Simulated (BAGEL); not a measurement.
# BNH5Br (SMILES [NH3+][BH2-]Br): HF/STO-3G (density fitting with qzvpp-jkfit)

Aim: the vertical singlet–triplet gap of BNH5Br at HF/STO-3G (density fitting with qzvpp-jkfit), from 2 runs. 

Program for the calculation: BAGEL 1.2.2.

7 further runs of the same task are left out: 5 that didn't finish, 2 set aside as unsound or not needed.

### 1 Starting point

The species is BNH5Br (8 atoms), meant as a singlet with charge 0. As SMILES, `[NH3+][BH2-]Br`. The coordinates come from a GFN2-xTB relaxation.

Bond lengths: N1–B2 1.646 Å, B2–Br3 1.987 Å, N1–H4 1.019 Å, N1–H5 1.017 Å, N1–H6 1.019 Å, B2–H7 1.186 Å, B2–H8 1.186 Å. Some angles: N1–B2–Br3 102.7°, N1–B2–H7 107.3°, N1–B2–H8 107.4°, Br3–B2–H7 111.6°, Br3–B2–H8 111.5°, B2–N1–H4 108.5°, B2–N1–H5 111.2°, B2–N1–H6 108.6°, H7–B2–H8 115.4°, H4–N1–H5 110.1°.

### 2 A single-point energy at HF/STO-3G (density fitting with qzvpp-jkfit)

File calc.json:

```json
{ "bagel": [

{
  "title": "molecule",
  "basis": "sto-3g",
  "df_basis": "qzvpp-jkfit",
  "angstrom": "true",
  "geometry": [
    { "atom": "N", "xyz": [      -0.259310,       0.151690,      -0.791980 ] },
    { "atom": "B", "xyz": [       0.451540,      -0.178670,       0.655680 ] },
    { "atom": "Br", "xyz": [      -1.057520,       0.008760,       1.934430 ] },
    { "atom": "H", "xyz": [      -1.018280,      -0.512260,      -0.939330 ] },
    { "atom": "H", "xyz": [       0.411500,       0.089380,      -1.553350 ] },
    { "atom": "H", "xyz": [      -0.656150,       1.089520,      -0.751960 ] },
    { "atom": "H", "xyz": [       0.846100,      -1.295700,       0.608010 ] },
    { "atom": "H", "xyz": [       1.282120,       0.647280,       0.838490 ] }
  ]
},

{ "title": "hf" },

{ "title": "print", "file": "orbitals.molden", "orbitals": "true" }

]}
```

On the command line:

```sh
$ BAGEL_NUM_THREADS=1 BAGEL calc.json > calc.out
```

Output:

```text
* using 1 threads per process

  ===============================================================
  ===============================================================

  *** Geometry ***

  { "atom" : "N", "xyz" : [     -0.490025,      0.286653,     -1.496625 ] },
  { "atom" : "B", "xyz" : [      0.853287,     -0.337637,      1.239056 ] },
  { "atom" : "Br", "xyz" : [     -1.998423,      0.016554,      3.655543 ] },
  { "atom" : "H", "xyz" : [     -1.924270,     -0.968031,     -1.775076 ] },
  { "atom" : "H", "xyz" : [      0.777622,      0.168904,     -2.935406 ] },
  { "atom" : "H", "xyz" : [     -1.239944,      2.058894,     -1.420998 ] },
  { "atom" : "H", "xyz" : [      1.598897,     -2.448518,      1.148972 ] },
  { "atom" : "H", "xyz" : [      2.422856,      1.223182,      1.584516 ] },

  Number of auxiliary basis functions:      508

  Since a DF basis is specified, we compute 2- and 3-index integrals:
    o Being stored without compression. Storage requirement is 0.004 GB

  Number of basis functions:       33
  Number of electrons      :       52

    * METHOD: MOLECULE                             0.14

  *** RHF ***

  === Nuclear Repulsion ===
   159.5065323144

      * DIIS with orbital gradients will be used.

  === RHF iteration (sto-3g) ===
      0      -2625.69131159          0.00916065           0.02
      1      -2625.73465479          0.00265069           0.02
      2      -2625.73775720          0.00079567           0.02
      3      -2625.73809858          0.00011058           0.02
      4      -2625.73810464          0.00002408           0.02
      5      -2625.73810494          0.00000288           0.02
      6      -2625.73810495          0.00000061           0.02
      7      -2625.73810495          0.00000006           0.02
      8      -2625.73810495          0.00000002           0.02
      9      -2625.73810495          0.00000000           0.02
    * SCF iteration converged.

    * Permanent dipole moment:
           (    0.241849,    -0.370569,     2.676411) a.u.

    * METHOD: HF                                   0.24

    * METHOD: PRINT                                0.00

  ===============================================================
```

It took 0.52 s on 1 thread of Intel Xeon 6975P-C (Granite Rapids), shared host.

### 3 The triplet at the same level

File hf.json:

```json
{ "bagel": [

{
  "title": "molecule",
  "basis": "sto-3g",
  "df_basis": "qzvpp-jkfit",
  "angstrom": true,
  "geometry": [
    { "atom": "N", "xyz": [      -0.259310,       0.151690,      -0.791980 ] },
    { "atom": "B", "xyz": [       0.451540,      -0.178670,       0.655680 ] },
    { "atom": "Br", "xyz": [      -1.057520,       0.008760,       1.934430 ] },
    { "atom": "H", "xyz": [      -1.018280,      -0.512260,      -0.939330 ] },
    { "atom": "H", "xyz": [       0.411500,       0.089380,      -1.553350 ] },
    { "atom": "H", "xyz": [      -0.656150,       1.089520,      -0.751960 ] },
    { "atom": "H", "xyz": [       0.846100,      -1.295700,       0.608010 ] },
    { "atom": "H", "xyz": [       1.282120,       0.647280,       0.838490 ] }
  ]
},

{
  "title": "uhf",
  "nopen": 2
},

{
  "title": "print",
  "file": "orbitals.molden",
  "orbitals": true
}

]}
```

On the command line:

```sh
$ BAGEL_NUM_THREADS=1 BAGEL hf.json > hf.out
```

Output:

```text
* using 1 threads per process

  ===============================================================
  ===============================================================

  *** Geometry ***

  { "atom" : "N", "xyz" : [     -0.490025,      0.286653,     -1.496625 ] },
  { "atom" : "B", "xyz" : [      0.853287,     -0.337637,      1.239056 ] },
  { "atom" : "Br", "xyz" : [     -1.998423,      0.016554,      3.655543 ] },
  { "atom" : "H", "xyz" : [     -1.924270,     -0.968031,     -1.775076 ] },
  { "atom" : "H", "xyz" : [      0.777622,      0.168904,     -2.935406 ] },
  { "atom" : "H", "xyz" : [     -1.239944,      2.058894,     -1.420998 ] },
  { "atom" : "H", "xyz" : [      1.598897,     -2.448518,      1.148972 ] },
  { "atom" : "H", "xyz" : [      2.422856,      1.223182,      1.584516 ] },

  Number of auxiliary basis functions:      508

  Since a DF basis is specified, we compute 2- and 3-index integrals:
    o Being stored without compression. Storage requirement is 0.004 GB

  Number of basis functions:       33
  Number of electrons      :       52

    * METHOD: MOLECULE                             0.14

  *** Open-shell HF ***

  === Nuclear Repulsion ===
   159.5065323144

      * DIIS with orbital gradients will be used.

  === UHF iteration (sto-3g) ===
      0      -2625.26542708          0.01784443           0.03
      1      -2625.33365092          0.00754385           0.03
      2      -2625.35197544          0.00439663           0.03
      3      -2625.36119780          0.00227552           0.03
      4      -2625.36481306          0.00067406           0.03
      5      -2625.36523607          0.00031701           0.03
      6      -2625.36539592          0.00018970           0.03
      7      -2625.36547722          0.00010402           0.03
      8      -2625.36550430          0.00002706           0.03
      9      -2625.36550778          0.00001056           0.03
     10      -2625.36550892          0.00000478           0.03
     11      -2625.36550936          0.00000140           0.03
     12      -2625.36550941          0.00000061           0.03
     13      -2625.36550941          0.00000041           0.03
     14      -2625.36550941          0.00000035           0.03
     15      -2625.36550941          0.00000033           0.03
     16      -2625.36550941          0.00000029           0.03
     17      -2625.36550941          0.00000026           0.03
     18      -2625.36550941          0.00000021           0.04
     19      -2625.36550941          0.00000015           0.04
     20      -2625.36550941          0.00000012           0.03
     21      -2625.36550941          0.00000006           0.03
     22      -2625.36550941          0.00000005           0.03
     23      -2625.36550941          0.00000004           0.03
     24      -2625.36550941          0.00000002           0.03
     25      -2625.36550942          0.00000002           0.03
     26      -2625.36550941          0.00000001           0.03
     27      -2625.36550941          0.00000001           0.03
     28      -2625.36550941          0.00000001           0.03
    * SCF iteration converged.

    * S^2 (UHF) is 2.0040

    * Permanent dipole moment:
           (    1.459846,    -0.506883,     1.515564) a.u.

    * METHOD: UHF                                  1.02

    * METHOD: PRINT                                0.00

  ===============================================================
```

It took 1.3 s on 1 thread of Intel Xeon 6975P-C (Granite Rapids), shared host.

### 4 What came out

Level: HF/STO-3G (density fitting with qzvpp-jkfit).

```
                                        quantity           value
                           singlet: total energy  -2625.73810 Eh
                          singlet: dipole moment          6.90 D
                            singlet: HOMO energy        -6.59 eV
                            singlet: LUMO energy        13.38 eV
                          singlet: HOMO–LUMO gap        19.97 eV
                           triplet: total energy  -2625.36551 Eh
                          triplet: dipole moment          5.50 D
                                   triplet: ⟨S²⟩           2.004
vertical energy of the triplet above the singlet       10.139 eV
```

At this shape the triplet lies 10.14 eV (978 kJ/mol) above the singlet. In a minimal basis such a difference can be off by several eV, whatever the method.
